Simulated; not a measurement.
# TePtS3: what a guessed cell relaxes into

Aim: relax a trial structure of TePtS3 and see where it ends.

Program: an electronic-structure code. Level of theory: DFT PBE, scalar-relativistic, plane waves, PAW. These are calculated values, not measurements.

### 1 Starting point

It takes space group Pm-3m (No. 221, cubic). The conventional cell has a = 5.272 Å, b = 5.272 Å, c = 5.272 Å, α = 90.00°, β = 90.00°, γ = 90.00°. Around Te (site symmetry m-3m) lie 6 S at 2.64 Å. Pt (site symmetry m-3m) is surrounded by 12 S at 3.73 Å. S (site symmetry 4/mmm) is surrounded by 2 Te at 2.64 Å and 4 Pt at 3.73 Å and 8 S at 3.73 Å.

As a file:

```cif
data_structure
_symmetry_space_group_name_H-M 'P 1'
_symmetry_Int_Tables_number 1
_cell_length_a 5.2723
_cell_length_b 5.2723
_cell_length_c 5.2723
_cell_angle_alpha 90.000
_cell_angle_beta 90.000
_cell_angle_gamma 90.000
_cell_volume 146.56
loop_
_atom_site_label
_atom_site_type_symbol
_atom_site_fract_x
_atom_site_fract_y
_atom_site_fract_z
_atom_site_occupancy
Te1 Te 0.00000 0.00000 0.00000 1
Pt1 Pt 0.50000 0.50000 0.50000 1
S1 S 0.50000 0.00000 0.00000 1
S2 S 0.00000 0.50000 0.00000 1
S3 S 0.00000 0.00000 0.50000 1
```

The cell is invented: random cell by space group and Wyckoff sites (Pm-3m, No. 221). Lengths come from tabulated atomic sizes and are only a guess.

### 2 Probe: one point on a coarse mesh

File input.yaml:

```yaml
crystal:
  lattice:
    - [5.27233797, 0.0, 0.0]
    - [0.0, 5.27233797, 0.0]
    - [0.0, 0.0, 5.27233797]
  atoms:
    - { symbol: Te, position: [0.0, 0.0, 0.0] }
    - { symbol: Pt, position: [0.5, 0.5, 0.5] }
    - { symbol: S, position: [0.5, 0.0, 0.0] }
    - { symbol: S, position: [0.0, 0.5, 0.0] }
    - { symbol: S, position: [0.0, 0.0, 0.5] }
basis:
  ecutwfc: 420
kpoints:
  mp_grid: { grid: [4, 4, 4] }
hamiltonian:
  xc: pbe
scf:
  occupations: { method: gaussian, width: 0.1 }
  lower_state_search: "off"
output:
  forces: true
  stress: true
  eigenvalues: true
```

On the command line:

```console
dft run input.yaml --threads 1 --pin off --max-ram 2560MiB --backend cpu --events-out ev --progress --plain --runs-dir out
```

Standard output, cut to the lines that bear on the results:

```text
Warning: RAYON_NUM_THREADS=1 ignored (pool sized by the plan → 1); use --threads N
[...]
Pseudopotentials: kind: paw
Pseudopotential: Te, paw, valence charge 16, recommended cutoff 420 eV (normal), Te.paw
Pseudopotential: Pt, paw, valence charge 18, recommended cutoff 420 eV (normal), Pt.paw
Pseudopotential: S, paw, valence charge 6, recommended cutoff 420 eV (normal), S.paw
Functional definition: PBE
[...]
Crystal: 5 atoms, lattice volume = 146.558 Å³
Basis set: ecut = 420 eV, 2897 PW (Γ), exchange–correlation on 72×72×72 points (8 copies of the dense FFT grid, shifted against one another)
Bands: 32, of which v1, the nominal top of the filled ones, is band 26 counted from 1 (25 counted from 0)
Symmetry: 48 space group operations
Space group: Pm-3m (ITA 221), of the structure as read, at distance tolerance 5.3e-5 Å
k-points: 10 of 64
[...]
SCF iter   1: F=—  HF=-22202.308624 eV  |F-HF|=—  |Δ(HF+E_count)|=         —  Δρ=7.19e-3  dr2=1.40e-1  ethr=1.77e-3  ⟨swp⟩=6.5  Hψ=1456  notcnv=0
[...]
SCF iter   7: F=-22202.290074 eV  HF=-22202.290074 eV  |F-HF|=1.24e-7  |Δ(HF+E_count)|=   3.21e-7  Δρ=9.36e-6  dr2=9.84e-8  ethr=1.92e-10  ⟨swp⟩=6.4  Hψ=1712  notcnv=0
[...]
SCF converged after 7 iterations
Free energy (F): -22202.290074 eV
[...]
E sigma→0 (E₀):  -22202.256174 eV
Entropy (-TS):   -0.067800 eV (-13.560 meV/atom)
Fermi energy:    4.719479 eV
[...]
--- Forces (eV/Å), atoms counted from 1 ---
  atom   1  Te    -0.00000000     0.00000000     0.00000000
  atom   2  Pt     0.00000000    -0.00000000    -0.00000000
  atom   3  S     -0.00000000    -0.00000000    -0.00000000
  atom   4  S      0.00000000     0.00000000    -0.00000000
  atom   5  S      0.00000000    -0.00000000    -0.00000000
[...]
--- Stress (GPa, compression-positive) ---
       -5.489248       0.000000       0.000000
        0.000000      -5.489248       0.000000
        0.000000       0.000000      -5.489248
  P = ⅓ Tr σ = -5.4892 GPa (-54.892 kbar)
--- Band table (eV; the first three rows and the last of 10) ---
[...]
```

It took 3.1 s on 1 thread of Arm Neoverse V2, shared host; peak memory 0.38 GiB.

Read-out: pressure -5.5 GPa, largest force 0.00 eV/Å, gap on this mesh none (metal). A guess like this is first relaxed loosely on the coarse mesh.

### 3 Spin check on a coarse mesh

Edit input.yaml of step 2 so:

```diff
@@ -7,3 +7,3 @@
     - { symbol: Te, position: [0.0, 0.0, 0.0] }
-    - { symbol: Pt, position: [0.5, 0.5, 0.5] }
+    - { symbol: Pt, position: [0.5, 0.5, 0.5], spin: 1.0 }
     - { symbol: S, position: [0.5, 0.0, 0.0] }
@@ -24 +24,4 @@
   eigenvalues: true
+  populations: true
+magnetization:
+  spin_polarized: true
```

On the command line:

```console
dft run input.yaml --threads 1 --pin off --max-ram 2560MiB --backend cpu --events-out ev --progress --plain --runs-dir out
```

Standard output, cut to the lines that bear on the results:

```text
[...]
SCF converged after 20 iterations
Magnetization: 1.7291 μB (26.8645 up, 25.1355 down)
Absolute magnetization: 1.8939 μB (∫|ρ↑−ρ↓|, with the PAW one-centre terms)
Spin contamination: 0.0254 ħ² per cell (⟨S²⟩ above its minimum at these occupations)
Per-site moments (μB) at R_I (Å): [(-0.04622702569082937, 1.0874197063125), (0.8724200908591726, 1.5378436966589055), (0.24443092473949857, 1.0874197063125), (0.24443092473949846, 1.0874197063125), (0.2444309247394984, 1.0874197063125)]
Free energy (F): -22202.351859 eV
[...]
E sigma→0 (E₀):  -22202.333921 eV
Entropy (-TS):   -0.035876 eV (-7.175 meV/atom)
Fermi energy:    4.751320 eV
[...]
--- Forces (eV/Å), atoms counted from 1 ---
  atom   1  Te     0.00000000     0.00000000     0.00000000
  atom   2  Pt     0.00000000    -0.00000000    -0.00000000
  atom   3  S      0.00000000    -0.00000000    -0.00000000
  atom   4  S      0.00000000     0.00000000     0.00000000
  atom   5  S      0.00000000    -0.00000000     0.00000000
[...]
--- Stress (GPa, compression-positive) ---
       -5.327382      -0.000000       0.000000
        0.000000      -5.327382       0.000000
       -0.000000       0.000000      -5.327382
  P = ⅓ Tr σ = -5.3274 GPa (-53.274 kbar)
--- Band table (eV; the first three rows and the last of 20) ---
[...]
--- Löwdin populations: 5 sites ---
  site symbol       q [e]    m [muB]
     0     Te     14.9312    -0.0855
     1     Pt     17.6598     0.8490
     2      S      6.3862     0.3260
     3      S      6.3862     0.3260
     4      S      6.3862     0.3260
  spilling = 0.004817 (of n_electrons = 52.000000)
```

Run time: 11 s. Hardware: 1 thread of Arm Neoverse V2, shared host; peak memory 0.42 GiB.

Per atom:

| atom | moment in the atom's sphere (μB) | Löwdin electrons |
| --- | --- | --- |
| Te1 | -0.05 | 14.93 |
| Pt2 | 0.87 | 17.66 |
| S3 | 0.24 | 6.39 |
| S4 | 0.24 | 6.39 |
| S5 | 0.24 | 6.39 |

The Löwdin counts miss 0.25 of the 52 electrons, which the atomic orbitals do not span, so they are no charges.

The same cell is solved with trial moments on Pt. The largest site moment that stays is 0.87 μB and the cell's total 1.73 μB. The workflow keeps spin only above 0.25 μB on a site, so spin is kept from here on.

### 4 Coarse relaxation

Edit input.yaml of step 3 so:

```diff
@@ -27 +27,6 @@
   spin_polarized: true
+relax:
+  adjacent_minimum: "off"
+  f_tol: 0.04
+  max_steps: 70
+  cell: { stress_tol: 0.4 }
```

On the command line:

```console
dft run input.yaml --threads 1 --pin off --max-ram 2560MiB --backend cpu --events-out ev --progress --plain --runs-dir out
```

Standard output:

```text
Warning: RAYON_NUM_THREADS=1 ignored (pool sized by the plan → 1); use --threads N
Engine: dft, aarch64-unknown-linux-gnu
[... 5 set-up lines as earlier in the session ...]
  parameter kappa = 0.804
  parameter beta = 0.06672455060314922
  exchange = pbe_x(kappa = kappa, mu = beta*pi^2/3)
  correlation = pbe_c(beta = beta)
Crystal: 5 atoms, lattice volume = 146.558 Å³
Basis set: ecut = 420 eV, 2897 PW (Γ), exchange–correlation on 72×72×72 points (8 copies of the dense FFT grid, shifted against one another)
Bands: 32, of which v1, the nominal top of the filled ones, is band 26 counted from 1 (25 counted from 0)
[... 2 set-up lines as earlier in the session ...]
Magnetic group: BNS 221.92 (UNI 1594), of the structure as read, at distance tolerance 5.3e-5 Å
k-points: 10 of 64
Non-local potential: Te, projectors of the file, l = 0: 2, l = 1: 2, l = 2: 2, l = 3: 2
Non-local potential: Pt, projectors of the file, l = 0: 3, l = 1: 2, l = 2: 2, l = 3: 1
Non-local potential: S, projectors of the file, l = 0: 2, l = 1: 2, l = 2: 2
PAW form: soft (Blöchl's): semilocal exchange-correlation on the pseudo side does not see the compensation charge
PAW one-centre angular grid: Te, 590 points (default); XC on 64 Gauss nodes
PAW one-centre angular grid: Pt, 590 points (default); XC on 64 Gauss nodes
PAW one-centre angular grid: S, 110 points (default); XC on 64 Gauss nodes
Starting moments: Σ|m| = 1 μB on 1 of 5 sites
Initial wavefunctions: pseudopotential atomic-orbital guess
Functional: x = pbe(κ = 0.804, μ = 0.2195149727645171), c = pbe(β = 0.06672455060314922)
SCF iter   1: F=—  HF=-22203.985661 eV  |F-HF|=—  |Δ(HF+E_count)|=         —  Δρ=3.10e-2 (↑2.46e-2 ↓3.10e-2)  dr2=1.03e1  dr2_m=1.44e-1  M=1.807 μB ∫|m|=1.815 μB  β_m=1.00  ethr=3.10e-3  ⟨swp⟩=6.4  Hψ=2698  notcnv=0
preconditioner: auto → Kerker (q_TF=auto, 2.296 Å⁻¹)  [metal: Δε(μ)=0.002 eV  Ē_g=6.902 eV  σ=0.100 eV  W_gap=0.01  n_scr=26 (ndim 8)  ℏωp=17.9 eV  f_vac=0.024  D(μ)=15.23/eV (n_scr^D=202)]
spin=Collinear: Kerker preconditioning applied to the charge; magnetization (m = ρ↑ − ρ↓) channel mixes plain (no charge-response kernel on spin).
SCF iter   2: F=—  HF=-22202.663626 eV  |F-HF|=—  |Δ(HF+E_count)|=    1.32e0  Δρ=1.59e-2 (↑1.59e-2 ↓1.43e-2)  dr2=1.99e0  dr2_m=1.14e-1  M=1.537 μB ∫|m|=1.552 μB  β_m=0.30  ethr=3.10e-3  ⟨swp⟩=3.4  Hψ=1258  notcnv=0  defer=9
SCF iter   3: F=—  HF=-22202.378789 eV  |F-HF|=—  |Δ(HF+E_count)|=   2.85e-1  Δρ=1.54e-2 (↑9.07e-3 ↓1.54e-2)  dr2=6.06e-1  dr2_m=1.51e-1  M=1.426 μB ∫|m|=1.461 μB  β_m=0.30  ethr=3.10e-3  ⟨swp⟩=2.1  Hψ=835  notcnv=0  defer=11
SCF iter   4: F=—  HF=-22202.385795 eV  |F-HF|=—  |Δ(HF+E_count)|=   7.01e-3  Δρ=8.87e-3 (↑8.72e-3 ↓8.87e-3)  dr2=1.13e0  dr2_m=4.76e-3  M=1.821 μB ∫|m|=1.885 μB  β_m=1.00  ethr=1.17e-3  ⟨swp⟩=2.2  Hψ=880  notcnv=0  defer=14
SCF iter   5: F=—  HF=-22202.404774 eV  |F-HF|=—  |Δ(HF+E_count)|=   1.90e-2  Δρ=1.98e-2 (↑5.05e-3 ↓1.98e-2)  dr2=1.18e0  dr2_m=1.74e-1  M=1.447 μB ∫|m|=1.496 μB  β_m=0.30  ethr=1.17e-3  ⟨swp⟩=2.4  Hψ=1003  notcnv=0  defer=7
SCF iter   6: F=—  HF=-22202.341370 eV  |F-HF|=—  |Δ(HF+E_count)|=   6.34e-2  Δρ=3.43e-3 (↑3.43e-3 ↓2.00e-3)  dr2=1.81e-2  dr2_m=8.78e-3  M=1.649 μB ∫|m|=1.740 μB  β_m=1.00  ethr=1.17e-3  ⟨swp⟩=2.0  Hψ=774  notcnv=0  defer=7
SCF iter   7: F=—  HF=-22202.355249 eV  |F-HF|=—  |Δ(HF+E_count)|=   1.39e-2  Δρ=5.28e-3 (↑7.79e-4 ↓5.28e-3)  dr2=1.08e-1  dr2_m=1.01e-2  M=1.589 μB ∫|m|=1.698 μB  β_m=0.30  ethr=3.48e-5  ⟨swp⟩=2.0  Hψ=988  notcnv=0  defer=7
SCF iter   8: F=—  HF=-22202.351473 eV  |F-HF|=—  |Δ(HF+E_count)|=   3.78e-3  Δρ=2.13e-3 (↑4.23e-4 ↓2.13e-3)  dr2=1.80e-2  dr2_m=1.67e-3  M=1.638 μB ∫|m|=1.755 μB  β_m=1.00  ethr=3.48e-5  ⟨swp⟩=1.3  Hψ=667  notcnv=0  defer=7
SCF iter   9: F=—  HF=-22202.351907 eV  |F-HF|=—  |Δ(HF+E_count)|=   4.34e-4  Δρ=1.04e-3 (↑7.15e-4 ↓1.04e-3)  dr2=1.05e-2  dr2_m=2.48e-4  M=1.662 μB ∫|m|=1.800 μB  β_m=0.30  ethr=3.47e-5  ⟨swp⟩=1.1  Hψ=633  notcnv=0  defer=7
SCF iter  10: F=—  HF=-22202.351720 eV  |F-HF|=—  |Δ(HF+E_count)|=   1.87e-4  Δρ=1.41e-3 (↑6.16e-4 ↓1.41e-3)  dr2=4.56e-3  dr2_m=1.16e-3  M=1.708 μB ∫|m|=1.852 μB  β_m=1.00  ethr=2.01e-5  ⟨swp⟩=1.2  Hψ=648  notcnv=0  defer=7
SCF iter  11: F=—  HF=-22202.351760 eV  |F-HF|=—  |Δ(HF+E_count)|=   4.01e-5  Δρ=3.92e-4 (↑3.92e-4 ↓1.98e-4)  dr2=8.07e-4  dr2_m=5.29e-5  M=1.718 μB ∫|m|=1.871 μB  β_m=0.30  ethr=8.76e-6  ⟨swp⟩=1.1  Hψ=641  notcnv=0  defer=7
SCF iter  12: F=—  HF=-22202.351824 eV  |F-HF|=—  |Δ(HF+E_count)|=   6.41e-5  Δρ=7.75e-4 (↑1.58e-4 ↓7.75e-4)  dr2=1.63e-3  dr2_m=2.83e-4  M=1.703 μB ∫|m|=1.856 μB  β_m=0.30  ethr=1.55e-6  ⟨swp⟩=2.0  Hψ=728  notcnv=0  defer=7
SCF iter  13: F=—  HF=-22202.351780 eV  |F-HF|=—  |Δ(HF+E_count)|=   4.47e-5  Δρ=3.60e-4 (↑1.27e-4 ↓3.60e-4)  dr2=2.75e-4  dr2_m=7.59e-5  M=1.710 μB ∫|m|=1.865 μB  β_m=0.30  ethr=1.55e-6  ⟨swp⟩=1.0  Hψ=683  notcnv=0  defer=7
SCF iter  14: F=—  HF=-22202.351783 eV  |F-HF|=—  |Δ(HF+E_count)|=   3.45e-6  Δρ=1.41e-4 (↑1.41e-4 ↓1.22e-4)  dr2=7.09e-6  dr2_m=2.25e-5  M=1.716 μB ∫|m|=1.873 μB  β_m=0.30  ethr=5.28e-7  ⟨swp⟩=1.1  Hψ=644  notcnv=0  defer=7
Mixer restart at iter 14: flushing history
spin-set hold released at iteration 14 (site moments contracting): the magnetisation degrees of freedom join the quasi-Newton model from the next iteration; the mixer history was flushed
SCF iter  15: F=—  HF=-22202.351817 eV  |F-HF|=—  |Δ(HF+E_count)|=   3.35e-5  Δρ=1.36e-4 (↑1.10e-4 ↓1.36e-4)  dr2=5.62e-6  dr2_m=2.01e-5  M=1.717 μB ∫|m|=1.874 μB  β_m=0.65  ethr=1.36e-8  ⟨swp⟩=2.4  Hψ=906  notcnv=0  defer=7
SCF iter  16: F=—  HF=-22202.351835 eV  |F-HF|=—  |Δ(HF+E_count)|=   1.87e-5  Δρ=8.60e-5 (↑8.60e-5 ↓7.73e-5)  dr2=3.51e-6  dr2_m=8.45e-6  M=1.721 μB ∫|m|=1.880 μB  β_m=0.82  ethr=1.08e-8  ⟨swp⟩=2.0  Hψ=971  notcnv=0  defer=7
SCF iter  17: F=—  HF=-22202.351856 eV  |F-HF|=—  |Δ(HF+E_count)|=   2.04e-5  Δρ=3.44e-5 (↑2.91e-5 ↓3.44e-5)  dr2=1.74e-6  dr2_m=1.23e-6  M=1.725 μB ∫|m|=1.889 μB  β_m=0.91  ethr=6.75e-9  ⟨swp⟩=2.5  Hψ=1164  notcnv=0  defer=7
SCF iter  18: F=—  HF=-22202.351859 eV  |F-HF|=—  |Δ(HF+E_count)|=   3.55e-6  Δρ=2.42e-5 (↑8.63e-6 ↓2.42e-5)  dr2=2.58e-6  dr2_m=1.88e-7  M=1.729 μB ∫|m|=1.895 μB  β_m=0.96  ethr=3.35e-9  ⟨swp⟩=2.5  Hψ=1159  notcnv=0  defer=7
SCF iter  19: F=—  HF=-22202.351859 eV  |F-HF|=—  |Δ(HF+E_count)|=   1.01e-7  Δρ=8.35e-6 (↑2.49e-6 ↓8.35e-6)  dr2=2.91e-7  dr2_m=2.17e-8  M=1.729 μB ∫|m|=1.895 μB  β_m=0.98  ethr=3.35e-9  ⟨swp⟩=1.0  Hψ=632  notcnv=0  defer=7
iter 20 did not close the SCF: its close was put off until two iterations running show no level that it waits for move by more than its bar (scf_convergence_deferred on its scf_iter line)
SCF iter  20: F=-22202.351859 eV  HF=-22202.351859 eV  |F-HF|=1.40e-9  |Δ(HF+E_count)|=   1.06e-8  Δρ=6.98e-7 (↑6.98e-7 ↓4.71e-7)  dr2=2.06e-9  dr2_m=1.75e-10  M=1.729 μB ∫|m|=1.895 μB  β_m=0.91  ethr=1.92e-10  ⟨swp⟩=5.5  Hψ=2292  notcnv=0
iter 21 did not close the SCF: its close was put off until two iterations running show no level that it waits for move by more than its bar (scf_convergence_deferred on its scf_iter line)
SCF iter  21: F=-22202.351859 eV  HF=-22202.351859 eV  |F-HF|=3.64e-11  |Δ(HF+E_count)|=  2.69e-10  Δρ=2.36e-7 (↑1.34e-7 ↓2.36e-7)  dr2=1.03e-10  dr2_m=2.61e-11  M=1.729 μB ∫|m|=1.895 μB  β_m=0.90  ethr=3.96e-12  ⟨swp⟩=1.1  Hψ=1488  notcnv=0
SCF iter  22: F=-22202.351859 eV  HF=-22202.351859 eV  |F-HF|=1.09e-11  |Δ(HF+E_count)|=  5.09e-11  Δρ=7.06e-8 (↑4.61e-8 ↓7.06e-8)  dr2=2.38e-11  dr2_m=1.81e-12  M=1.729 μB ∫|m|=1.895 μB  ethr=1.00e-12  ⟨swp⟩=1.1  Hψ=1559  notcnv=0
SCF 1 converged in 22 iterations: F = -22202.351859 eV  dr2 = 2.38e-11
relax step   1: F+E_penalty+E_count = -22202.35185911 eV  Δ(F+E_penalty+E_count) = +0.000e0 eV  max|allowed force component| = 1.642e-29 eV/Å  Δτ_max = 0.0000 Å  P = -5.327 GPa  Ω = 146.558 Å³  (22 SCF iters, dr2 threshold 1.00e-7 eV, accepted)
[... 17 lines left out ...]
relax step   2: F+E_penalty+E_count = -22202.74186705 eV  Δ(F+E_penalty+E_count) = -3.900e-1 eV  max|allowed force component| = 5.634e-30 eV/Å  Δτ_max = 0.0000 Å  P = -1.000 GPa  Ω = 128.624 Å³  energy of the carried Pulay correction = +1.702e-3 eV  (8 SCF iters, dr2 threshold 5.00e-7 eV, accepted)
[... 13 lines left out ...]
relax step   3: F+E_penalty+E_count = -22202.74963836 eV  Δ(F+E_penalty+E_count) = -7.771e-3 eV  max|allowed force component| = 5.419e-29 eV/Å  Δτ_max = 0.0000 Å  P = +0.363 GPa  Ω = 125.091 Å³  energy of the carried Pulay correction = +2.064e-3 eV  (7 SCF iters, dr2 threshold 5.00e-7 eV, accepted)
[... 11 lines left out ...]
relax step   4: F+E_penalty+E_count = -22202.74717129 eV  Δ(F+E_penalty+E_count) = +2.467e-3 eV  max|allowed force component| = 5.375e-29 eV/Å  Δτ_max = 0.0000 Å  P = +0.366 GPa  Ω = 125.091 Å³  stress off target by 3.66e-1 GPa  SCF on the basis re-selected at this cell (its energy is not comparable with the rows above)  (6 SCF iters)
basis re-selected at this cell: Δ(F+E_penalty+E_count) = +2.467e-3 eV, ΔP = +0.003 GPa vs the last step (what re-selecting the basis moved, of the pressure what is left beyond the Pulay correction that the steps carried, after the strain that the cell walked since its last selection, with what the two solves' SCF thresholds leave and, on support functions, any second-order correction that the steps lacked; it is no measure of the basis error at this ecutwfc). This SCF's stress stands 3.66e-1 GPa from its target on what of the cell is left free (relax.cell.stress_tol is 4.00e-1 GPa) and its largest allowed force component is 5.37e-29 eV/Å (relax.f_tol is 4.00e-2 eV/Å): within both
SCF converged after 6 iterations
Magnetization: 1.5149 μB (26.7574 up, 25.2426 down)
Absolute magnetization: 1.6264 μB (∫|ρ↑−ρ↓|, with the PAW one-centre terms)
Spin contamination: 0.0134 ħ² per cell (⟨S²⟩ above its minimum at these occupations)
Per-site moments (μB) at R_I (Å): [(-0.028085740596113264, 1.0315004929099678), (0.8444896795288143, 1.458761986667809), (0.18278441825695144, 1.0315004929099678), (0.18278441825695124, 1.0315004929099678), (0.18278441825695163, 1.0315004929099678)]
Free energy (F): -22202.747171 eV
Harris-Foulkes:  -22202.747171 eV  (|F-HF|=2.87e-10)
Internal energy: -22202.718796 eV  (E = F + TS)
E sigma→0 (E₀):  -22202.732983 eV
Entropy (-TS):   -0.028376 eV (-5.675 meV/atom)
Fermi energy:    6.684673 eV
--- Per-component energies (eV) ---
  E_band       = -677.696150
  E_kinetic    = 1132.617227
  E_local      = -4449.548681  (includes V_loc(G=0)·N_el)
  E_nonlocal   = -18.661088
  E_hartree    = 2000.031816
  E_xc         = -669.586681
  E_vxc        = -658.508074  (∫ρ·V_xc dr)
  E_paw        = -15918.271008  (= ΣΔE_a)
  E_vpaw       = -683.659187  (= ΣTr[D̂ρ^β])
  E_aug_tail   = -0.000006  (compensation charges beyond the density's cutoff)
  E_ewald      = -4279.300375
  E_smearing   = -0.028376  (= −TS)
  E_closure    = 0.000000  (closes the sum)
  Σ components = -22202.747171   (vs F -22202.747171, Δ=0.00e0)
--- Forces (eV/Å), atoms counted from 1 ---
  atom   1  Te    -0.00000000    -0.00000000    -0.00000000
  atom   2  Pt    -0.00000000    -0.00000000     0.00000000
  atom   3  S      0.00000000     0.00000000     0.00000000
  atom   4  S     -0.00000000     0.00000000    -0.00000000
  atom   5  S     -0.00000000     0.00000000     0.00000000
  max |Σ_I F_I| component: 6.78e-29 eV/Å
--- Stress (GPa, compression-positive) ---
        0.365575      -0.000000      -0.000000
       -0.000000       0.365575       0.000000
       -0.000000       0.000000       0.365575
  P = ⅓ Tr σ = 0.3656 GPa (3.656 kbar)
--- Band table (eV; the first three rows and the last of 20) ---
  k-point 0 ↑: bands = ["-89.8885", "-44.2282", "-44.2282", "-44.2282", "-31.4135", "-31.4135", "-31.3916", "-31.3916", "-31.3916", "-8.6062", "-4.9083", "-4.9083", "-0.8758", "0.0851", "0.0851", "0.0851", "5.4907", "5.4907", "5.4907", "5.5554", "5.5554", "5.5554", "5.5606", "5.5606", "5.5911", "5.5911", "5.5911", "6.4818", "12.1419", "12.1419", "12.1419", "13.7487"]
[... 3 lines left out ...]
--- Relaxed structure (3 steps of the walk, 3 accepted, 1 SCFs on fresh bases) ---
  F+E_penalty+E_count = -22202.74717129 eV   max|allowed force component| = 5.375e-29 eV/Å   (the final SCF, on the basis selected at the relaxed cell)
  cell:  # Å, volume = 125.0911 Å³
    - [5.001214511078633, -3.2098832406453897e-35, -1.0271626370065257e-33]
    - [-3.2098832406453897e-35, 5.001214511078633, 5.135813185032629e-34]
    - [-1.0271626370065257e-33, 6.419766481290786e-34, 5.001214511078633]
  atoms:
    - { symbol: Te, position: [3.8659810304486313e-35, 3.04407955127084e-37, -2.2830596636475873e-36] }
    - { symbol: Pt, position: [0.49999999999999994, 0.49999999999999994, 0.49999999999999994] }
    - { symbol: S, position: [0.49999999999999994, 7.914606833972792e-36, 7.610198878807483e-37] }
    - { symbol: S, position: [-1.6133621623100976e-35, 0.49999999999999994, 2.2830596636452276e-36] }
    - { symbol: S, position: [-3.9573034169851895e-36, 3.044079551554446e-37, 0.49999999999999994] }
--- Löwdin populations: 5 sites ---
  site symbol       q [e]    m [muB]
     0     Te     14.7817    -0.0559
     1     Pt     17.6700     0.8156
     2      S      6.4077     0.2554
     3      S      6.4077     0.2554
     4      S      6.4077     0.2554
  spilling = 0.006254 (of n_electrons = 52.000000)
```

Run time: 30 s. Hardware: 1 thread of Arm Neoverse V2, shared host; peak memory 0.45 GiB.

Step by step:

| step | energy from step 1 (eV/cell) | largest force component (eV/Å) | pressure (GPa) | volume (Å³) |
| --- | --- | --- | --- | --- |
| 1 | 0.0000 | 0.0000 | -5.33 | 146.56 |
| 2 | -0.3900 | 0.0000 | -1.00 | 128.62 |
| 3 | -0.3978 | 0.0000 | 0.36 | 125.09 |
| 4 | -0.3953 | 0.0000 | 0.37 | 125.09 |

Step 1 is the start. Step 4 repeats the geometry before it on a plane-wave basis chosen anew for that cell, so its energy need not be comparable with the rows above.

|  | before | after | change |
| --- | --- | --- | --- |
| a (Å) | 5.272 | 5.001 | -5.1 % |
| b (Å) | 5.272 | 5.001 | -5.1 % |
| c (Å) | 5.272 | 5.001 | -5.1 % |
| volume (Å³/atom) | 29.31 | 25.02 | -14.6 % |
| shortest distance (Å) | 2.636 | 2.501 | -5.1 % |
| space group (0.01 Å) | Pm-3m | Pm-3m | same |

The run keeps the 48 symmetry operations of the start, so it could not have lowered the symmetry.

By site:

| atom | moment in the atom's sphere (μB) | Löwdin electrons |
| --- | --- | --- |
| Te1 | -0.03 | 14.78 |
| Pt2 | 0.84 | 17.67 |
| S3 | 0.18 | 6.41 |
| S4 | 0.18 | 6.41 |
| S5 | 0.18 | 6.41 |

The Löwdin counts miss 0.33 of the 52 electrons, which the atomic orbitals do not span, so they are no charges.

(Continued in part 2 of 2.)
